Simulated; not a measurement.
# PrBiC: what a guessed cell relaxes into, part 2 of 3

The task: take a trial cell of PrBiC to zero force and stress.

DFT PBE, scalar-relativistic, plane waves, PAW; 4f electrons in the core of a trivalent norm-conserving potential. The steps go on from the part before.

### Step 4. Coarse relaxation, continued

The end of the coarse run is made exact in the group found at a tolerance of 0.06 Å and reduced to its primitive cell.

input.yaml reads:

```yaml
crystal:
  lattice:
    - [3.5863399043, 0.0, 0.0]
    - [0.0, 3.5863399043, 0.0]
    - [0.0, 0.0, 6.6483644728]
  atoms:
    - { symbol: Pr, position: [0.5, 0.5, 0.0] }
    - { symbol: Bi, position: [0.5, 0.5, 0.5] }
    - { symbol: C, position: [0.0, 0.0, 0.0] }
basis:
  ecutwfc: 660
kpoints:
  mp_grid: { grid: [6, 6, 4] }
hamiltonian:
  xc: pbe
  pseudopotentials:
    kind: paw
    paw: { Pr: "pseudopotentials/pbe/nc/lanthanide_3plus/Pr.nc.paw" }
scf:
  occupations: { method: gaussian, width: 0.1 }
  lower_state_search: "off"
output:
  forces: true
  stress: true
  eigenvalues: true
relax:
  adjacent_minimum: "off"
  f_tol: 0.04
  max_steps: 70
  cell: { stress_tol: 0.4 }
```

Launch:

```console
$ dft run input.yaml --threads 1 --pin off --max-ram 2560MiB --backend cpu --events-out ev --progress --plain --runs-dir out
```

Log:

```text
Warning: RAYON_NUM_THREADS=1 ignored (pool sized by the plan → 1); use --threads N
Pr: read from a norm-conserving record beside PAW files; such a site has no one-centre terms, and under a hybrid no exact exchange with its core (scaled_semilocal), whatever hamiltonian.pseudopotentials.frozen_core_exchange says
Engine: dft, aarch64-unknown-linux-gnu
Pseudopotentials: kind: paw
Pseudopotential: Pr, nc, valence charge 11, recommended cutoff 653.07327 eV (normal), <dir>
Pseudopotential: Bi, paw, valence charge 15, recommended cutoff 420 eV (normal), Bi.paw
Pseudopotential: C, paw, valence charge 4, recommended cutoff 420 eV (normal), C.paw
Functional definition: PBE
  parameter kappa = 0.804
  parameter beta = 0.06672455060314922
  exchange = pbe_x(kappa = kappa, mu = beta*pi^2/3)
  correlation = pbe_c(beta = beta)
Crystal: 3 atoms, lattice volume = 85.510 Å³
Basis set: ecut = 660 eV, 3315 PW (Γ), exchange–correlation on 64×64×120 points (8 copies of the dense FFT grid, shifted against one another)
Bands: 19, of which v1, the nominal top of the filled ones, is band 15 counted from 1 (14 counted from 0)
Symmetry: 16 space group operations
Space group: P4/mmm (ITA 123), of the structure as read, at distance tolerance 4.4e-5 Å
k-points: 30 of 144
Non-local potential: Pr, projectors of the file, l = 0: 2, l = 1: 2, l = 2: 2, l = 3: 1
Non-local potential: Bi, projectors of the file, l = 0: 2, l = 1: 2, l = 2: 2, l = 3: 2
Non-local potential: C, projectors of the file, l = 0: 2, l = 1: 2, l = 2: 1
PAW form: soft (Blöchl's): semilocal exchange-correlation on the pseudo side does not see the compensation charge
PAW one-centre angular grid: Bi, 590 points (default); XC on 64 Gauss nodes
PAW one-centre angular grid: C, 110 points (default); XC on 64 Gauss nodes
Initial density: superposition of atomic densities (chi_scale 0.1, normalization cell, long waves kept (reshape's long-wave potential 0.02 eV rms))
Initial wavefunctions: pseudopotential atomic-orbital guess
Functional: x = pbe(κ = 0.804, μ = 0.2195149727645171), c = pbe(β = 0.06672455060314922)
SCF iter   1: F=—  HF=-13654.471219 eV  |F-HF|=—  |Δ(HF+E_count)|=         —  Δρ=9.33e-2  dr2=4.19e1  ethr=3.10e-3  ⟨swp⟩=5.4  Hψ=2420  notcnv=0
preconditioner: auto → Kerker (q_TF=auto, 2.291 Å⁻¹)  [metal: Δε(μ)=0.056 eV  Ē_g=15.039 eV  σ=0.100 eV  W_gap=0.30  n_scr=16 (ndim 8)  ℏωp=21.2 eV  f_vac=0.000  D(μ)=2.19/eV (n_scr^D=16)]
SCF iter   2: F=—  HF=-13649.329568 eV  |F-HF|=—  |Δ(HF+E_count)|=    5.14e0  Δρ=4.41e-2  dr2=9.74e0  ethr=3.10e-3  ⟨swp⟩=3.3  Hψ=1309  notcnv=0  defer=3
preconditioner: auto → none  [insulator: Δε(μ)=0.114 eV  Ē_g=15.364 eV  σ=0.100 eV  W_gap=0.54  n_scr=16 (ndim 8)  ℏωp=21.2 eV  f_vac=0.000  D(μ)=1.88/eV (n_scr^D=16)  ε∞_Penn≈2.9]
SCF iter   3: F=—  HF=-13648.400704 eV  |F-HF|=—  |Δ(HF+E_count)|=   9.29e-1  Δρ=3.24e-2  dr2=5.62e0  ethr=3.10e-3  ⟨swp⟩=4.9  Hψ=1494  notcnv=0  defer=6
SCF iter   4: F=—  HF=-13647.734552 eV  |F-HF|=—  |Δ(HF+E_count)|=   6.66e-1  Δρ=7.44e-3  dr2=1.25e-1  ethr=3.10e-3  ⟨swp⟩=2.9  Hψ=986  notcnv=0  defer=5
SCF iter   5: F=—  HF=-13647.728574 eV  |F-HF|=—  |Δ(HF+E_count)|=   5.98e-3  Δρ=6.94e-3  dr2=1.55e-1  ethr=4.15e-4  ⟨swp⟩=2.5  Hψ=985  notcnv=0  defer=7
SCF iter   6: F=—  HF=-13647.713607 eV  |F-HF|=—  |Δ(HF+E_count)|=   1.50e-2  Δρ=2.78e-3  dr2=2.30e-2  ethr=4.15e-4  ⟨swp⟩=1.0  Hψ=563  notcnv=0  defer=7
SCF iter   7: F=—  HF=-13647.711103 eV  |F-HF|=—  |Δ(HF+E_count)|=   2.50e-3  Δρ=3.96e-4  dr2=3.49e-4  ethr=7.67e-5  ⟨swp⟩=1.4  Hψ=625  notcnv=0  defer=7
SCF iter   8: F=—  HF=-13647.711069 eV  |F-HF|=—  |Δ(HF+E_count)|=   3.38e-5  Δρ=1.09e-4  dr2=1.76e-5  ethr=1.16e-6  ⟨swp⟩=2.1  Hψ=971  notcnv=0  defer=7
SCF iter   9: F=—  HF=-13647.711062 eV  |F-HF|=—  |Δ(HF+E_count)|=   7.01e-6  Δρ=1.73e-5  dr2=2.93e-7  ethr=5.88e-8  ⟨swp⟩=2.0  Hψ=709  notcnv=0  defer=7
SCF iter  10: F=-13647.711062 eV  HF=-13647.711062 eV  |F-HF|=5.01e-8  |Δ(HF+E_count)|=   3.90e-8  Δρ=7.04e-6  dr2=6.18e-8  ethr=3.33e-10  ⟨swp⟩=7.8  Hψ=3293  notcnv=0
SCF 1 converged in 10 iterations: F = -13647.711062 eV  dr2 = 6.18e-8
relax step   1: F+E_penalty+E_count = -13647.71106207 eV  Δ(F+E_penalty+E_count) = +0.000e0 eV  max|allowed force component| = 1.895e-29 eV/Å  Δτ_max = 0.0000 Å  P = -1.144 GPa  Ω = 85.510 Å³  (10 SCF iters, dr2 threshold 1.00e-7 eV, accepted)
Crystal: 3 atoms, lattice volume = 82.767 Å³
Basis set: ecut = 660 eV, 3205 PW (Γ), exchange–correlation on 64×64×120 points (8 copies of the dense FFT grid, shifted against one another)
Initial density: handed on by an earlier stage of this run
Initial wavefunctions: those handed on with the density
iter 1 solved again at ethr=1.21e-3 eV; its pass at ethr=3.10e-3 eV (dr2=3.63e-1 eV) is discarded
SCF iter   1: F=—  HF=-13647.796404 eV  |F-HF|=—  |Δ(HF+E_count)|=         —  Δρ=1.26e-2  dr2=3.67e-1  ethr=1.21e-3  ⟨swp⟩=1.0  Hψ=3805  notcnv=0
preconditioner: auto → Kerker (q_TF=auto, 2.304 Å⁻¹)  [metal: Δε(μ)=0.039 eV  Ē_g=6.456 eV  σ=0.100 eV  W_gap=0.21  n_scr=16 (ndim 8)  ℏωp=14.1 eV  f_vac=0.000  D(μ)=3.71/eV (n_scr^D=38)]
SCF iter   2: F=—  HF=-13647.759998 eV  |F-HF|=—  |Δ(HF+E_count)|=   3.64e-2  Δρ=4.90e-3  dr2=6.51e-2  ethr=1.21e-3  ⟨swp⟩=1.5  Hψ=589  notcnv=0
SCF iter   3: F=—  HF=-13647.752640 eV  |F-HF|=—  |Δ(HF+E_count)|=   7.36e-3  Δρ=9.12e-4  dr2=4.02e-4  ethr=2.17e-4  ⟨swp⟩=1.2  Hψ=600  notcnv=0
SCF iter   4: F=—  HF=-13647.752768 eV  |F-HF|=—  |Δ(HF+E_count)|=   1.28e-4  Δρ=2.49e-4  dr2=1.08e-4  ethr=1.34e-6  ⟨swp⟩=2.0  Hψ=1056  notcnv=0
SCF iter   5: F=—  HF=-13647.752794 eV  |F-HF|=—  |Δ(HF+E_count)|=   2.54e-5  Δρ=7.26e-5  dr2=7.97e-6  ethr=3.60e-7  ⟨swp⟩=1.8  Hψ=651  notcnv=0
SCF iter   6: F=—  HF=-13647.752796 eV  |F-HF|=—  |Δ(HF+E_count)|=   2.36e-6  Δρ=2.01e-5  dr2=4.59e-7  ethr=2.66e-8  ⟨swp⟩=2.2  Hψ=800  notcnv=0
SCF iter   7: F=-13647.752796 eV  HF=-13647.752796 eV  |F-HF|=1.81e-8  |Δ(HF+E_count)|=   5.15e-8  Δρ=6.39e-6  dr2=6.39e-8  ethr=1.00e-9  ⟨swp⟩=6.1  Hψ=2574  notcnv=0
SCF 2 converged in 7 iterations: F = -13647.752796 eV  dr2 = 6.39e-8
relax step   2: F+E_penalty+E_count = -13647.75279616 eV  Δ(F+E_penalty+E_count) = -4.173e-2 eV  max|allowed force component| = 1.003e-29 eV/Å  Δτ_max = 0.0000 Å  P = +1.378 GPa  Ω = 82.767 Å³  energy of the carried Pulay correction = +5.152e-5 eV  (7 SCF iters, dr2 threshold 3.00e-7 eV, accepted)
Crystal: 3 atoms, lattice volume = 85.346 Å³
Basis set: ecut = 660 eV, 3333 PW (Γ), exchange–correlation on 64×64×120 points (8 copies of the dense FFT grid, shifted against one another)
iter 1 solved again at ethr=5.68e-4 eV; its pass at ethr=3.10e-3 eV (dr2=1.70e-1 eV) is discarded
SCF iter   1: F=—  HF=-13647.779458 eV  |F-HF|=—  |Δ(HF+E_count)|=         —  Δρ=6.33e-3  dr2=1.71e-1  ethr=5.68e-4  ⟨swp⟩=1.0  Hψ=3812  notcnv=0
preconditioner: auto → Kerker (q_TF=auto, 2.292 Å⁻¹)  [metal: Δε(μ)=0.038 eV  Ē_g=6.329 eV  σ=0.100 eV  W_gap=0.21  n_scr=16 (ndim 8)  ℏωp=13.9 eV  f_vac=0.000  D(μ)=1.85/eV (n_scr^D=8)]
SCF iter   2: F=—  HF=-13647.766498 eV  |F-HF|=—  |Δ(HF+E_count)|=   1.30e-2  Δρ=2.64e-3  dr2=4.13e-2  ethr=5.68e-4  ⟨swp⟩=1.0  Hψ=570  notcnv=0
SCF iter   3: F=—  HF=-13647.762120 eV  |F-HF|=—  |Δ(HF+E_count)|=   4.38e-3  Δρ=7.72e-4  dr2=1.93e-3  ethr=1.38e-4  ⟨swp⟩=1.0  Hψ=570  notcnv=0
SCF iter   4: F=—  HF=-13647.761677 eV  |F-HF|=—  |Δ(HF+E_count)|=   4.42e-4  Δρ=2.28e-4  dr2=1.70e-4  ethr=6.42e-6  ⟨swp⟩=1.9  Hψ=714  notcnv=0
SCF iter   5: F=—  HF=-13647.761718 eV  |F-HF|=—  |Δ(HF+E_count)|=   4.07e-5  Δρ=8.96e-5  dr2=1.36e-5  ethr=5.66e-7  ⟨swp⟩=1.5  Hψ=611  notcnv=0
SCF iter   6: F=—  HF=-13647.761722 eV  |F-HF|=—  |Δ(HF+E_count)|=   4.27e-6  Δρ=2.01e-5  dr2=5.11e-7  ethr=4.54e-8  ⟨swp⟩=2.0  Hψ=802  notcnv=0
SCF iter   7: F=-13647.761723 eV  HF=-13647.761723 eV  |F-HF|=2.11e-8  |Δ(HF+E_count)|=   4.12e-7  Δρ=5.43e-6  dr2=2.86e-8  ethr=1.00e-9  ⟨swp⟩=6.4  Hψ=2653  notcnv=0
SCF 3 converged in 7 iterations: F = -13647.761723 eV  dr2 = 2.86e-8
relax step   3: F+E_penalty+E_count = -13647.76172293 eV  Δ(F+E_penalty+E_count) = -8.927e-3 eV  max|allowed force component| = 2.482e-29 eV/Å  Δτ_max = 0.0000 Å  P = -0.201 GPa  Ω = 85.346 Å³  energy of the carried Pulay correction = +2.279e-6 eV  (7 SCF iters, dr2 threshold 3.00e-7 eV, accepted)
Basis set: ecut = 660 eV, 3333 PW (Γ), exchange–correlation on 60×60×120 points (8 copies of the dense FFT grid, shifted against one another)
Initial wavefunctions: pseudopotential atomic-orbital guess (no wavefunctions were taken with the density)
iter 1 solved again at ethr=1.98e-7 eV; its pass at ethr=3.10e-3 eV (dr2=5.94e-5 eV) is discarded
SCF iter   1: F=—  HF=-13647.761219 eV  |F-HF|=—  |Δ(HF+E_count)|=         —  Δρ=1.80e-4  dr2=4.15e-7  ethr=1.98e-7  ⟨swp⟩=3.9  Hψ=4372  notcnv=0
preconditioner: auto → Kerker (q_TF=auto, 2.292 Å⁻¹)  [metal: Δε(μ)=0.077 eV  Ē_g=6.325 eV  σ=0.100 eV  W_gap=0.40  n_scr=16 (ndim 8)  ℏωp=13.9 eV  f_vac=0.000  D(μ)=2.75/eV (n_scr^D=16)]
SCF iter   2: F=—  HF=-13647.761599 eV  |F-HF|=—  |Δ(HF+E_count)|=   3.80e-4  Δρ=9.09e-5  dr2=1.12e-7  ethr=1.38e-9  ⟨swp⟩=2.1  Hψ=959  notcnv=0
SCF iter   3: F=—  HF=-13647.761723 eV  |F-HF|=—  |Δ(HF+E_count)|=   1.24e-4  Δρ=5.69e-6  dr2=4.15e-9  ethr=3.72e-10  ⟨swp⟩=2.1  Hψ=794  notcnv=0
iter 4 did not close the SCF: its close was put off for the readings that it lacked (scf_convergence_deferred on its scf_iter line)
SCF iter   4: F=-13647.761723 eV  HF=-13647.761723 eV  |F-HF|=5.45e-9  |Δ(HF+E_count)|=   4.21e-7  Δρ=1.13e-6  dr2=1.18e-9  ethr=1.38e-11  ⟨swp⟩=2.3  Hψ=823  notcnv=0
iter 5 did not close the SCF: its close was put off for the readings that it lacked (scf_convergence_deferred on its scf_iter line)
SCF iter   5: F=-13647.761723 eV  HF=-13647.761723 eV  |F-HF|=9.09e-12  |Δ(HF+E_count)|=   5.51e-9  Δρ=3.11e-7  dr2=1.72e-10  ethr=3.93e-12  ⟨swp⟩=2.0  Hψ=716  notcnv=0
SCF iter   6: F=-13647.761723 eV  HF=-13647.761723 eV  |F-HF|=9.09e-12  |Δ(HF+E_count)|=  1.71e-10  Δρ=1.44e-7  dr2=2.98e-11  ethr=1.00e-12  ⟨swp⟩=2.8  Hψ=1847  notcnv=0
SCF 4 converged in 6 iterations: F = -13647.761723 eV  dr2 = 2.98e-11
relax step   4: F+E_penalty+E_count = -13647.76172310 eV  Δ(F+E_penalty+E_count) = -1.743e-7 eV  max|allowed force component| = 7.889e-30 eV/Å  Δτ_max = 0.0000 Å  P = -0.201 GPa  Ω = 85.346 Å³  stress off target by 2.56e-1 GPa  SCF on the basis re-selected at this cell (its energy is not comparable with the rows above)  (6 SCF iters)
basis re-selected at this cell: Δ(F+E_penalty+E_count) = -1.743e-7 eV, ΔP = +0.000 GPa vs the last step (what re-selecting the basis moved, of the pressure what is left beyond the Pulay correction that the steps carried, after the strain that the cell walked since its last selection, with what the two solves' SCF thresholds leave and, on support functions, any second-order correction that the steps lacked; it is no measure of the basis error at this ecutwfc). The dense FFT grid was sized anew with the basis: this SCF ran on 30×30×60 points, the steps before it on 32×32×60, so part of this shift can come from that change (see relax.cell in the input reference). This SCF's stress stands 2.56e-1 GPa from its target on what of the cell is left free (relax.cell.stress_tol is 4.00e-1 GPa) and its largest allowed force component is 7.89e-30 eV/Å (relax.f_tol is 4.00e-2 eV/Å): within both
SCF converged after 6 iterations
Free energy (F): -13647.761723 eV
Harris-Foulkes:  -13647.761723 eV  (|F-HF|=9.09e-12)
Internal energy: -13647.747950 eV  (E = F + TS)
E sigma→0 (E₀):  -13647.754837 eV
Entropy (-TS):   -0.013773 eV (-4.591 meV/atom)
Fermi energy:    8.098073 eV
--- Per-component energies (eV) ---
  E_band       = -199.543820
  E_kinetic    = 618.040114
  E_local      = -2192.702675  (includes V_loc(G=0)·N_el)
  E_nonlocal   = 650.117289
  E_hartree    = 695.757559
  E_xc         = -430.202155
  E_vxc        = -374.867543  (∫ρ·V_xc dr)
  E_paw        = -10761.485396  (= ΣΔE_a)
  E_vpaw       = -291.646255  (= ΣTr[D̂ρ^β])
  E_aug_tail   = -0.000034  (compensation charges beyond the density's cutoff)
  E_ewald      = -2227.272653
  E_smearing   = -0.013773  (= −TS)
  E_closure    = 0.000000  (closes the sum)
  Σ components = -13647.761723   (vs F -13647.761723, Δ=0.00e0)
--- Forces (eV/Å), atoms counted from 1 ---
  atom   1  Pr     0.00000000    -0.00000000     0.00000000
  atom   2  Bi     0.00000000    -0.00000000     0.00000000
  atom   3  C      0.00000000     0.00000000     0.00000000
  max |Σ_I F_I| component: 1.57e-29 eV/Å
--- Stress (GPa, compression-positive) ---
       -0.256459       0.000000       0.000000
        0.000000      -0.256459       0.000000
        0.000000       0.000000      -0.090378
  P = ⅓ Tr σ = -0.2011 GPa (-2.011 kbar)
--- Band table (eV; the first three rows and the last of 30) ---
  k-point 0: bands = ["-27.0699", "-14.3217", "-14.2042", "-14.1813", "-14.1439", "-14.1439", "-9.2131", "-8.6851", "-8.6851", "-2.9606", "-0.9495", "6.0396", "8.5822", "9.1121", "9.3502", "9.3502", "10.4530", "11.4679", "11.4679"]
  k-point 1: bands = ["-27.0698", "-14.3217", "-14.2069", "-14.1813", "-14.1440", "-14.1440", "-9.2147", "-8.6848", "-8.6848", "-2.8945", "-0.9702", "5.8396", "8.2740", "8.5835", "9.3558", "9.3558", "11.2223", "11.2223", "12.2110"]
  k-point 2: bands = ["-27.0698", "-14.3217", "-14.2095", "-14.1813", "-14.1440", "-14.1440", "-9.2163", "-8.6846", "-8.6846", "-2.8253", "-0.9932", "5.6230", "7.9260", "8.5848", "9.3618", "9.3618", "11.0465", "11.0465", "13.4716"]
  k-point 29: bands = ["-26.8828", "-14.2602", "-14.1806", "-14.1806", "-14.1370", "-14.1200", "-9.5713", "-9.5713", "-8.9703", "-1.0272", "-0.5162", "6.4196", "6.4196", "7.9897", "8.3977", "9.0746", "9.0746", "10.5164", "10.5164"]
--- Relaxed structure (3 steps of the walk, 3 accepted, 1 SCFs on fresh bases) ---
  F+E_penalty+E_count = -13647.76172310 eV   max|allowed force component| = 7.889e-30 eV/Å   (the final SCF, on the basis selected at the relaxed cell)
  cell:  # Å, volume = 85.3460 Å³
    - [3.519368634301212, 1.2542266238613578e-33, 0.0]
    - [1.2542266238613578e-33, 3.519368634301212, 0.0]
    - [0.0, 0.0, 6.890549286987348]
  atoms:
    - { symbol: Pr, position: [0.5, 0.5, 0.0] }
    - { symbol: Bi, position: [0.5, 0.5, 0.49999999999999994] }
    - { symbol: C, position: [-1.8795638409156925e-34, -7.831516003815384e-36, 0.0] }
```

Run time: 25 s. Hardware: 1 thread of Arm Neoverse V1, shared host; peak memory 0.4 GiB.

The steps of the relaxation:

| step | E - E(step 1) (eV/cell) | largest force component (eV/Å) | pressure (GPa) | volume (Å³) |
| --- | --- | --- | --- | --- |
| 1 | 0.0000 | 0.0000 | -1.14 | 85.51 |
| 2 | -0.0417 | 0.0000 | 1.38 | 82.77 |
| 3 | -0.0507 | 0.0000 | -0.20 | 85.35 |
| 4 | -0.0507 | 0.0000 | -0.20 | 85.35 |

Step 1 is the start. Step 4 repeats the geometry before it on a plane-wave basis chosen anew for that cell, so its energy need not be comparable with the rows above.

|  | before | after | change |
| --- | --- | --- | --- |
| a (Å) | 3.586 | 3.519 | -1.9 % |
| b (Å) | 3.586 | 3.519 | -1.9 % |
| c (Å) | 6.648 | 6.891 | +3.6 % |
| volume (Å³/atom) | 28.50 | 28.45 | -0.2 % |
| shortest distance (Å) | 2.536 | 2.489 | -1.9 % |
| space group (0.01 Å) | P4/mmm | P4/mmm | same |

The run keeps the 16 symmetry operations of the start, so it could not have lowered the symmetry.

(Part 2 of 3 ends here.)
